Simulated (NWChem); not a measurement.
Molecule: C5H8; SMILES C#CCCC

Program: NWChem. Pople sets run with spherical d functions. Each level has its own optimisation; frequencies are unscaled. Brackets give each atom's bonded neighbours. One conformer.

| level | r C–C [C(CC)–C(CH)] (Å) | r C–H [C(CH)–H(C)] (Å) | r C–C [C(CC)–C(CCHH)] (Å) | r C–C [C(CCHH)–C(CCHH)] (Å) | highest harmonic frequency (cm⁻¹) | lowest (cm⁻¹) | zero-point energy (kcal/mol) | dipole (D) |
|---|---|---|---|---|---|---|---|---|
| Hartree-Fock/STO-3G | 1.170 | 1.063 | 1.489 | 1.551 | 3952 | 103 | 85.1 | 0.59 |
| Hartree-Fock/3-21G | 1.189 | 1.050 | 1.468 | 1.548 | 3664 | 106 | 76.8 | 0.77 |
| Hartree-Fock/6-31G* | 1.188 | 1.056 | 1.471 | 1.535 | 3662 | 108 | 76.3 | 0.69 |
| B3LYP/6-31G* | 1.208 | 1.066 | 1.463 | 1.544 | 3496 | 101 | 71.2 | 0.74 |
| LDA (Slater exchange, VWN5)/def2-SVP | 1.219 | 1.084 | 1.444 | 1.523 | 3397 | 103 | 68.6 | 0.88 |
| PBE/def2-SVP | 1.223 | 1.081 | 1.461 | 1.544 | 3410 | 101 | 68.9 | 0.86 |
| BLYP/def2-SVP | 1.222 | 1.079 | 1.469 | 1.555 | 3398 | 101 | 68.7 | 0.83 |
| PBE0/def2-SVP | 1.211 | 1.074 | 1.458 | 1.532 | 3492 | 104 | 71.2 | 0.83 |
